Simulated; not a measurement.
# ThTe (WC type): from the first guess to the electronic structure

Task: find the zero-pressure cell of ThTe (WC type) and describe its electrons. The start comes from a prototype table, not from a measured structure.

Method: DFT LDA, scalar-relativistic, plane waves, PAW.

3 further runs of the same task are left out: 2 that didn't finish, 1 set aside as unsound or not needed.

## 1. The starting structure

The structure is hexagonal, space group P-6m2 (No. 187). Conventional cell: a = 4.496 Å, b = 4.496 Å, c = 4.388 Å, α = 90.00°, β = 90.00°, γ = 120.00°. Th (site symmetry -6m2) is surrounded by 6 Te at 3.40 Å. Around Te (site symmetry -6m2) lie 6 Th at 3.40 Å.

As a file:

```cif
data_structure
_symmetry_space_group_name_H-M 'P-6m2'
_symmetry_Int_Tables_number 187
_cell_length_a 4.4956
_cell_length_b 4.4956
_cell_length_c 4.3875
_cell_angle_alpha 90.000
_cell_angle_beta 90.000
_cell_angle_gamma 120.000
_cell_volume 76.79
loop_
_atom_site_label
_atom_site_type_symbol
_atom_site_symmetry_multiplicity
_atom_site_Wyckoff_symbol
_atom_site_fract_x
_atom_site_fract_y
_atom_site_fract_z
_atom_site_occupancy
Th1 Th 1 a 0.00000 0.00000 0.00000 1
Te1 Te 1 f 0.66667 0.33333 0.50000 1
```

## 2. At the starting volume (LDA, 6×6×4 mesh)

The input, input.yaml:

```yaml
crystal:
  lattice:
    - [4.495630033, 0.0, 0.0]
    - [-2.2478150164, 3.8933298145, 0.0]
    - [0.0, 0.0, 4.38751218]
  atoms:
    - { symbol: Th, position: [0.0, 0.0, 0.0] }
    - { symbol: Te, position: [0.6666666667, 0.3333333333, 0.5] }
basis:
  ecutwfc: 420
  ecutrho_ratio: 4
kpoints:
  mp_grid: { grid: [6, 6, 4] }
hamiltonian:
  xc: lda
scf:
  occupations: { method: gaussian, width: 0.05 }
output:
  forces: true
  stress: true
  eigenvalues: true
```

Run with:

```console
$ dft run input.yaml --threads 4 --pin off --max-ram 4096MiB --backend cpu --events-out ev --progress --plain --runs-dir out
```

Standard output, cut to the lines that bear on the results:

```text
Warning: RAYON_NUM_THREADS=4 ignored (pool sized by the plan → 4); use --threads N
[...]
Pseudopotentials: kind: paw
Pseudopotential: Th, paw, valence charge 12, recommended cutoff 420 eV (normal), Th.paw
Pseudopotential: Te, paw, valence charge 16, recommended cutoff 420 eV (normal), Te.paw
Functional definition: SPW92
[...]
Crystal: 2 atoms, lattice volume = 76.794 Å³
Basis set: ecut = 420 eV, 1521 PW (Γ)
Bands: 18, of which v1, the nominal top of the filled ones, is band 14 counted from 1 (13 counted from 0)
Symmetry: 12 space group operations
Space group: P-6m2 (ITA 187), of the structure as read, at distance tolerance 4.3e-5 Å
k-points: 21 of 144 (time reversal used)
[...]
SCF converged after 8 iterations
Free energy (F): -19700.885090 eV
[...]
E sigma→0 (E₀):  -19700.884024 eV
Entropy (-TS):   -0.002132 eV (-1.066 meV/atom)
Fermi energy:    10.556156 eV
[...]
--- Forces (eV/Å), atoms counted from 1 ---
  atom   1  Th    -0.00000000     0.00000000     0.00000000
  atom   2  Te     0.00000000     0.00000000     0.00000000
[...]
--- Stress (GPa, compression-positive) ---
      -12.631603       0.000000       0.000000
        0.000000     -12.631603       0.000000
        0.000000       0.000000     -11.414994
  P = ⅓ Tr σ = -12.2261 GPa (-122.261 kbar)
--- Band table (eV; the first three rows and the last of 21) ---
  k-point 0: bands = ["-30.5325", "-26.8522", "-26.8522", "-26.8450", "-26.8396", "-26.8396", "-8.1546", "-8.0663", "-8.0663", "-1.7533", "7.7132", "7.7132", "8.0951", "8.9259", "10.1425", "11.1137", "11.1137", "11.2154"]
[...]
```

It took 2 s on 4 threads of Arm Neoverse N1, shared host; peak memory 0.45 GiB.

In short: volume 38.397 Å³/atom, pressure -12.23 GPa, a metal on this mesh.

## 3. Shape and atoms relaxed at this volume (LDA, 6×6×4 mesh)

input.yaml, as its differences from that of step 2:

```diff
@@ -2,4 +2,4 @@
   lattice:
-    - [4.495630033, 0.0, 0.0]
-    - [-2.2478150164, 3.8933298145, 0.0]
+    - [4.4956300329, -1.0e-10, 0.0]
+    - [-2.2478150164, 3.8933298146, 0.0]
     - [0.0, 0.0, 4.38751218]
@@ -21 +21,5 @@
   eigenvalues: true
+relax:
+  f_tol: 0.04
+  max_steps: 40
+  cell: { stress_tol: 0.4, fix: [volume] }
```

Run with:

```console
$ dft run input.yaml --threads 4 --pin off --max-ram 4096MiB --backend cpu --events-out ev --progress --plain --runs-dir out
```

Standard output:

```text
Warning: RAYON_NUM_THREADS=4 ignored (pool sized by the plan → 4); use --threads N
Engine: dft, aarch64-unknown-linux-gnu
[... 4 set-up lines as earlier in the session ...]
  exchange = slater_x
  correlation = pw_c
Crystal: 2 atoms, lattice volume = 76.794 Å³
Basis set: ecut = 420 eV, 1521 PW (Γ)
Bands: 18, of which v1, the nominal top of the filled ones, is band 14 counted from 1 (13 counted from 0)
[... 2 set-up lines as earlier in the session ...]
k-points: 21 of 144 (time reversal used)
Non-local potential: Th, projectors of the file, l = 0: 3, l = 1: 2, l = 2: 2, l = 3: 3
Non-local potential: Te, projectors of the file, l = 0: 2, l = 1: 2, l = 2: 2, l = 3: 2
PAW form: soft (Blöchl's): semilocal exchange-correlation on the pseudo side does not see the compensation charge
PAW frozen core: Th, regenerated for the run's functional, and the local potential with it (the file was generated under x = pbe(κ = 0.804, μ = 0.2195149727645171), c = pbe(β = 0.06672455060314922))
PAW frozen core: Te, regenerated for the run's functional, and the local potential with it (the file was generated under x = pbe(κ = 0.804, μ = 0.2195149727645171), c = pbe(β = 0.06672455060314922))
PAW one-centre angular grid: Th, 590 points (default); XC on 64 Gauss nodes
PAW one-centre angular grid: Te, 590 points (default); XC on 64 Gauss nodes
Initial density: superposition of atomic densities (neutral atoms: chi_scale 0, normalization atom), corrected by the library's trained network
Initial wavefunctions: pseudopotential atomic-orbital guess
Functional: x = slater, c = lda
SCF iter   1: F=—  HF=-19700.888752 eV  |F-HF|=—  |Δ(HF+E_count)|=         —  Δρ=6.56e-3  dr2=2.12e-2  ethr=1.77e-3  ⟨swp⟩=5.4  Hψ=1767  notcnv=0
preconditioner: auto → Kerker (q_TF=auto, 2.306 Å⁻¹)  [metal: Δε(μ)=0.025 eV  Ē_g=5.296 eV  σ=0.050 eV  W_gap=0.28  n_scr=20 (ndim 8)  ℏωp=13.4 eV  f_vac=0.000  D(μ)=1.62/eV (n_scr^D=8)]
SCF iter   2: F=—  HF=-19700.885797 eV  |F-HF|=—  |Δ(HF+E_count)|=   2.95e-3  Δρ=3.84e-3  dr2=6.78e-3  ethr=7.58e-5  ⟨swp⟩=2.0  Hψ=635  notcnv=0
SCF iter   3: F=—  HF=-19700.885261 eV  |F-HF|=—  |Δ(HF+E_count)|=   5.36e-4  Δρ=6.54e-4  dr2=4.03e-4  ethr=2.42e-5  ⟨swp⟩=2.9  Hψ=670  notcnv=0
SCF iter   4: F=—  HF=-19700.885117 eV  |F-HF|=—  |Δ(HF+E_count)|=   1.44e-4  Δρ=2.64e-4  dr2=1.24e-4  ethr=1.44e-6  ⟨swp⟩=2.0  Hψ=620  notcnv=0
SCF iter   5: F=—  HF=-19700.885096 eV  |F-HF|=—  |Δ(HF+E_count)|=   2.06e-5  Δρ=1.40e-4  dr2=3.40e-5  ethr=4.43e-7  ⟨swp⟩=1.5  Hψ=401  notcnv=0
SCF iter   6: F=—  HF=-19700.885090 eV  |F-HF|=—  |Δ(HF+E_count)|=   5.63e-6  Δρ=4.63e-5  dr2=3.00e-6  ethr=1.21e-7  ⟨swp⟩=2.0  Hψ=452  notcnv=0
SCF iter   7: F=—  HF=-19700.885090 eV  |F-HF|=—  |Δ(HF+E_count)|=   8.59e-7  Δρ=7.47e-6  dr2=1.04e-7  ethr=1.07e-8  ⟨swp⟩=2.0  Hψ=649  notcnv=0
SCF iter   8: F=-19700.885090 eV  HF=-19700.885090 eV  |F-HF|=3.49e-10  |Δ(HF+E_count)|=   8.58e-9  Δρ=1.93e-6  dr2=4.56e-9  ethr=3.57e-10  ⟨swp⟩=6.4  Hψ=1713  notcnv=0
SCF 1 converged in 8 iterations: F = -19700.885090 eV  dr2 = 4.56e-9
relax step   1: F+E_penalty+E_count = -19700.88508960 eV  Δ(F+E_penalty+E_count) = +0.000e0 eV  max|allowed force component| = 3.932e-17 eV/Å  Δτ_max = 0.0000 Å  P = -12.226 GPa  Ω = 76.794 Å³  fix = [volume]  reactions: volume -12.226 GPa  (8 SCF iters, dr2 threshold 1.00e-7 eV, accepted)
[... 12 lines left out ...]
relax step   2: F+E_penalty+E_count = -19700.89209407 eV  Δ(F+E_penalty+E_count) = -7.004e-3 eV  max|allowed force component| = 3.354e-17 eV/Å  Δτ_max = 0.0000 Å  P = -12.382 GPa  Ω = 76.794 Å³  energy of the carried Pulay correction = -5.124e-6 eV  fix = [volume]  reactions: volume -12.382 GPa  (6 SCF iters, dr2 threshold 2.00e-7 eV, accepted)
[... 8 lines left out ...]
relax step   3: F+E_penalty+E_count = -19700.89211337 eV  Δ(F+E_penalty+E_count) = -1.930e-5 eV  max|allowed force component| = 5.204e-17 eV/Å  Δτ_max = 0.0000 Å  P = -12.382 GPa  Ω = 76.794 Å³  fix = [volume]  reactions: volume -12.382 GPa  stress off target by 3.46e-1 GPa on what of the cell is left free  SCF on the basis re-selected at this cell (its energy is not comparable with the rows above)  (4 SCF iters)
basis re-selected at this cell: Δ(F+E_penalty+E_count) = -1.930e-5 eV, ΔP = +0.000 GPa vs the last step (what re-selecting the basis moved, of the pressure what is left beyond the Pulay correction that the steps carried, after the strain that the cell walked since its last selection, with what the two solves' SCF thresholds leave and, on support functions, any second-order correction that the steps lacked; it is no measure of the basis error at this ecutwfc). The dense FFT grid was sized anew with the basis: this SCF ran on 30×30×30 points, the steps before it on 32×32×30, so part of this shift can come from that change (see relax.cell in the input reference). This SCF's stress stands 3.46e-1 GPa from its target on what of the cell is left free (relax.cell.stress_tol is 4.00e-1 GPa) and its largest allowed force component is 5.20e-17 eV/Å (relax.f_tol is 4.00e-2 eV/Å): within both
SCF converged after 4 iterations
Free energy (F): -19700.892113 eV
Harris-Foulkes:  -19700.892113 eV  (|F-HF|=4.00e-11)
Internal energy: -19700.890480 eV  (E = F + TS)
E sigma→0 (E₀):  -19700.891297 eV
Entropy (-TS):   -0.001633 eV (-0.817 meV/atom)
Fermi energy:    10.554296 eV
--- Per-component energies (eV) ---
  E_band       = -319.665264
  E_kinetic    = 399.478066
  E_local      = -1832.812905  (includes V_loc(G=0)·N_el)
  E_nonlocal   = -144.039855
  E_hartree    = 984.801422
  E_xc         = -506.695186
  E_vxc        = -279.402647  (∫ρ·V_xc dr)
  E_paw        = -16200.494915  (= ΣΔE_a)
  E_vpaw       = -432.490498  (= ΣTr[D̂ρ^β])
  E_aug_tail   = -0.000192  (compensation charges beyond the density's cutoff)
  E_ewald      = -2402.046455
  E_core_change = 0.919540  (= ΣΔE_core)
  E_smearing   = -0.001633  (= −TS)
  E_closure    = 0.000000  (closes the sum)
  Σ components = -19700.892113   (vs F -19700.892113, Δ=0.00e0)
--- Forces (eV/Å), atoms counted from 1 ---
  atom   1  Th     0.00000000    -0.00000000     0.00000000
  atom   2  Te     0.00000000    -0.00000000    -0.00000000
  max |Σ_I F_I| component: 1.18e-16 eV/Å
--- Stress (GPa, compression-positive) ---
      -12.554643       0.000000      -0.000000
       -0.000000     -12.554643      -0.000000
       -0.000000      -0.000000     -12.036024
  P = ⅓ Tr σ = -12.3818 GPa (-123.818 kbar)
--- Band table (eV; the first three rows and the last of 21) ---
  k-point 0: bands = ["-30.5471", "-26.8369", "-26.8369", "-26.8306", "-26.8218", "-26.8218", "-8.1963", "-8.0581", "-8.0581", "-1.7364", "7.8224", "7.8224", "8.0105", "8.8587", "10.2011", "11.1235", "11.1235", "11.1960"]
  k-point 1: bands = ["-30.5451", "-26.8371", "-26.8371", "-26.8302", "-26.8218", "-26.8218", "-8.3295", "-8.0481", "-8.0481", "-1.3738", "6.1253", "7.8645", "7.8645", "10.1341", "10.6675", "10.8925", "10.8925", "11.2352"]
  k-point 2: bands = ["-30.5430", "-26.8372", "-26.8372", "-26.8297", "-26.8217", "-26.8217", "-8.4548", "-8.0381", "-8.0381", "-0.9725", "5.0465", "7.8835", "7.8835", "10.7948", "10.7948", "10.8291", "11.0115", "11.2152"]
  k-point 20: bands = ["-30.5355", "-26.8375", "-26.8363", "-26.8292", "-26.8213", "-26.8211", "-8.3297", "-8.2271", "-8.1915", "-1.1390", "6.0421", "6.5711", "7.5866", "10.6974", "10.8309", "11.1920", "11.2365", "11.3734"]
--- Relaxed structure (2 steps of the walk, 2 accepted, 1 SCFs on fresh bases) ---
  F+E_penalty+E_count = -19700.89211337 eV   max|allowed force component| = 5.204e-17 eV/Å   (the final SCF, on the basis selected at the relaxed cell)
  cell:  # Å, volume = 76.7945 Å³
    - [4.457858423067469, -7.820470784857722e-11, 0.0]
    - [-2.228929211466007, 3.860618640889968, 0.0]
    - [0.0, 0.0, 4.462178296753465]
  atoms:
    - { symbol: Th, position: [-3.700743415524894e-17, -1.8467838076870015e-33, 0.0] }
    - { symbol: Te, position: [0.6666666666666667, 0.33333333333333337, 0.5000000000000001] }
```

Run time: 6.2 s. Hardware: 4 threads of Arm Neoverse N1, shared host; peak memory 0.47 GiB.

How the relaxation went:

```csv
step,energy from step 1 (meV/atom),largest force component (eV/Å),pressure (GPa),volume (Å³/atom)
1,0.0,0.000,-12.23,38.397
2,-3.5,0.000,-12.38,38.397
3,-3.5,0.000,-12.38,38.397
```

Step 1 is the start. Step 3 repeats the geometry before it on a plane-wave basis chosen anew for the final cell, which leaves the energy as it was.

Read off: volume 38.397 Å³/atom, pressure -12.38 GPa, metallic.

## 4. Next volume: 36.477 Å³/atom, shape and atoms relaxed (LDA, 6×6×4 mesh)

input.yaml, as its differences from that of step 3:

```diff
@@ -2,5 +2,5 @@
   lattice:
-    - [4.4956300329, -1.0e-10, 0.0]
-    - [-2.2478150164, 3.8933298146, 0.0]
-    - [0.0, 0.0, 4.38751218]
+    - [4.3822869013, -1.0e-10, 0.0]
+    - [-2.1911434506, 3.7951717832, 0.0]
+    - [0.0, 0.0, 4.3865335426]
   atoms:
```

Run with:

```console
$ dft run input.yaml --threads 4 --pin off --max-ram 4096MiB --backend cpu --events-out ev --progress --plain --runs-dir out
```

Standard output:

```text
Warning: RAYON_NUM_THREADS=4 ignored (pool sized by the plan → 4); use --threads N
[... 7 set-up lines as earlier in the session ...]
Crystal: 2 atoms, lattice volume = 72.955 Å³
Basis set: ecut = 420 eV, 1497 PW (Γ)
Bands: 18, of which v1, the nominal top of the filled ones, is band 14 counted from 1 (13 counted from 0)
[... 1 set-up line as earlier in the session ...]
Space group: P-6m2 (ITA 187), of the structure as read, at distance tolerance 4.2e-5 Å
k-points: 21 of 144 (time reversal used)
[... 10 set-up lines as earlier in the session ...]
SCF iter   1: F=—  HF=-19701.175230 eV  |F-HF|=—  |Δ(HF+E_count)|=         —  Δρ=6.54e-3  dr2=1.79e-2  ethr=1.77e-3  ⟨swp⟩=5.5  Hψ=1789  notcnv=0
preconditioner: auto → Kerker (q_TF=auto, 2.326 Å⁻¹)  [metal: Δε(μ)=0.047 eV  Ē_g=5.423 eV  σ=0.050 eV  W_gap=0.45  n_scr=20 (ndim 8)  ℏωp=13.7 eV  f_vac=0.000  D(μ)=1.18/eV (n_scr^D=8)]
SCF iter   2: F=—  HF=-19701.172921 eV  |F-HF|=—  |Δ(HF+E_count)|=   2.31e-3  Δρ=3.86e-3  dr2=6.33e-3  ethr=6.39e-5  ⟨swp⟩=1.6  Hψ=576  notcnv=0
SCF iter   3: F=—  HF=-19701.172419 eV  |F-HF|=—  |Δ(HF+E_count)|=   5.02e-4  Δρ=6.21e-4  dr2=3.28e-4  ethr=2.26e-5  ⟨swp⟩=3.0  Hψ=668  notcnv=0
SCF iter   4: F=—  HF=-19701.172289 eV  |F-HF|=—  |Δ(HF+E_count)|=   1.30e-4  Δρ=2.43e-4  dr2=1.03e-4  ethr=1.17e-6  ⟨swp⟩=2.0  Hψ=604  notcnv=0
SCF iter   5: F=—  HF=-19701.172268 eV  |F-HF|=—  |Δ(HF+E_count)|=   2.16e-5  Δρ=1.10e-4  dr2=1.24e-5  ethr=3.69e-7  ⟨swp⟩=2.0  Hψ=453  notcnv=0
SCF iter   6: F=—  HF=-19701.172266 eV  |F-HF|=—  |Δ(HF+E_count)|=   1.68e-6  Δρ=2.34e-5  dr2=7.80e-7  ethr=4.42e-8  ⟨swp⟩=2.0  Hψ=643  notcnv=0
SCF iter   7: F=-19701.172266 eV  HF=-19701.172266 eV  |F-HF|=5.19e-9  |Δ(HF+E_count)|=   1.07e-8  Δρ=5.75e-6  dr2=3.40e-8  ethr=3.57e-10  ⟨swp⟩=5.2  Hψ=1905  notcnv=0
SCF 1 converged in 7 iterations: F = -19701.172266 eV  dr2 = 3.40e-8
relax step   1: F+E_penalty+E_count = -19701.17226595 eV  Δ(F+E_penalty+E_count) = +0.000e0 eV  max|allowed force component| = 5.320e-17 eV/Å  Δτ_max = 0.0000 Å  P = -10.895 GPa  Ω = 72.955 Å³  fix = [volume]  reactions: volume -10.895 GPa  (7 SCF iters, dr2 threshold 1.00e-7 eV, accepted)
[... 12 lines left out ...]
relax step   2: F+E_penalty+E_count = -19701.17698073 eV  Δ(F+E_penalty+E_count) = -4.715e-3 eV  max|allowed force component| = 9.599e-17 eV/Å  Δτ_max = 0.0000 Å  P = -11.051 GPa  Ω = 72.955 Å³  energy of the carried Pulay correction = -1.412e-6 eV  fix = [volume]  reactions: volume -11.051 GPa  (6 SCF iters, dr2 threshold 2.00e-7 eV, accepted)
[... 8 lines left out ...]
relax step   3: F+E_penalty+E_count = -19701.17698668 eV  Δ(F+E_penalty+E_count) = -5.952e-6 eV  max|allowed force component| = 6.823e-17 eV/Å  Δτ_max = 0.0000 Å  P = -11.051 GPa  Ω = 72.955 Å³  fix = [volume]  reactions: volume -11.051 GPa  stress off target by 2.28e-1 GPa on what of the cell is left free  SCF on the basis re-selected at this cell (its energy is not comparable with the rows above)  (4 SCF iters)
basis re-selected at this cell: Δ(F+E_penalty+E_count) = -5.952e-6 eV, ΔP = +0.000 GPa vs the last step (what re-selecting the basis moved, of the pressure what is left beyond the Pulay correction that the steps carried, after the strain that the cell walked since its last selection, with what the two solves' SCF thresholds leave and, on support functions, any second-order correction that the steps lacked; it is no measure of the basis error at this ecutwfc). This SCF's stress stands 2.28e-1 GPa from its target on what of the cell is left free (relax.cell.stress_tol is 4.00e-1 GPa) and its largest allowed force component is 6.82e-17 eV/Å (relax.f_tol is 4.00e-2 eV/Å): within both
SCF converged after 4 iterations
Free energy (F): -19701.176987 eV
Harris-Foulkes:  -19701.176987 eV  (|F-HF|=2.55e-11)
Internal energy: -19701.175813 eV  (E = F + TS)
E sigma→0 (E₀):  -19701.176400 eV
Entropy (-TS):   -0.001174 eV (-0.587 meV/atom)
Fermi energy:    11.253424 eV
--- Per-component energies (eV) ---
  E_band       = -300.152918
  E_kinetic    = 401.092283
  E_local      = -1765.799077  (includes V_loc(G=0)·N_el)
  E_nonlocal   = -144.102188
  E_hartree    = 960.842779
  E_xc         = -507.653202
  E_vxc        = -280.636393  (∫ρ·V_xc dr)
  E_paw        = -16200.440753  (= ΣΔE_a)
  E_vpaw       = -432.392694  (= ΣTr[D̂ρ^β])
  E_aug_tail   = -0.000199  (compensation charges beyond the density's cutoff)
  E_ewald      = -2446.034994
  E_core_change = 0.919540  (= ΣΔE_core)
  E_smearing   = -0.001174  (= −TS)
  E_closure    = 0.000000  (closes the sum)
  Σ components = -19701.176987   (vs F -19701.176987, Δ=0.00e0)
--- Forces (eV/Å), atoms counted from 1 ---
  atom   1  Th    -0.00000000     0.00000000     0.00000000
  atom   2  Te     0.00000000     0.00000000     0.00000000
  max |Σ_I F_I| component: 1.60e-16 eV/Å
--- Stress (GPa, compression-positive) ---
      -11.164807      -0.000000       0.000000
       -0.000000     -11.164807      -0.000000
        0.000000      -0.000000     -10.822932
  P = ⅓ Tr σ = -11.0508 GPa (-110.508 kbar)
--- Band table (eV; the first three rows and the last of 21) ---
  k-point 0: bands = ["-29.7169", "-26.1565", "-26.1565", "-26.1495", "-26.1380", "-26.1380", "-7.4180", "-7.2182", "-7.2182", "-1.1914", "8.5549", "8.5549", "8.6280", "9.3983", "11.0325", "11.9097", "11.9097", "11.9806"]
  k-point 1: bands = ["-29.7146", "-26.1566", "-26.1566", "-26.1490", "-26.1380", "-26.1380", "-7.5721", "-7.2074", "-7.2074", "-0.7741", "6.6938", "8.5942", "8.5942", "10.7536", "11.4151", "11.6379", "11.6379", "12.0322"]
  k-point 2: bands = ["-29.7124", "-26.1568", "-26.1568", "-26.1485", "-26.1379", "-26.1379", "-7.7152", "-7.1966", "-7.1966", "-0.3093", "5.5705", "8.6104", "8.6104", "11.5128", "11.5128", "11.5508", "11.7628", "12.0137"]
  k-point 20: bands = ["-29.7014", "-26.1572", "-26.1555", "-26.1478", "-26.1373", "-26.1370", "-7.5478", "-7.4437", "-7.3973", "-0.5230", "6.5582", "7.2415", "8.2500", "11.3911", "11.5949", "12.0016", "12.0523", "12.1506"]
--- Relaxed structure (2 steps of the walk, 2 accepted, 1 SCFs on fresh bases) ---
  F+E_penalty+E_count = -19701.17698668 eV   max|allowed force component| = 6.823e-17 eV/Å   (the final SCF, on the basis selected at the relaxed cell)
  cell:  # Å, volume = 72.9548 Å³
    - [4.349966341229595, -7.828578897888238e-11, 6.058556806389485e-46]
    - [-2.1749831705469997, 3.7671813571512205, -2.915431042883432e-35]
    - [0.0, -3.3697120423671095e-35, 4.451960219305107]
  atoms:
    - { symbol: Th, position: [-3.700743415524894e-17, 1.793662034335766e-43, 2.1590421387736112e-78] }
    - { symbol: Te, position: [0.6666666666666666, 0.3333333333333333, 0.49999999999999994] }
```

Wall time 5.9 s (4 threads of Arm Neoverse N1, shared host); peak memory 0.46 GiB.

Relaxation path:

```csv
step,energy from step 1 (meV/atom),largest force component (eV/Å),pressure (GPa),volume (Å³/atom)
1,0.0,0.000,-10.90,36.477
2,-2.4,0.000,-11.05,36.477
3,-2.4,0.000,-11.05,36.477
```

Step 1 is the start. Step 3 repeats the geometry before it on a plane-wave basis chosen anew for the final cell, which leaves the energy as it was.

Result: volume 36.477 Å³/atom, pressure -11.05 GPa, metallic.

(Continued in part 2 of 4.)
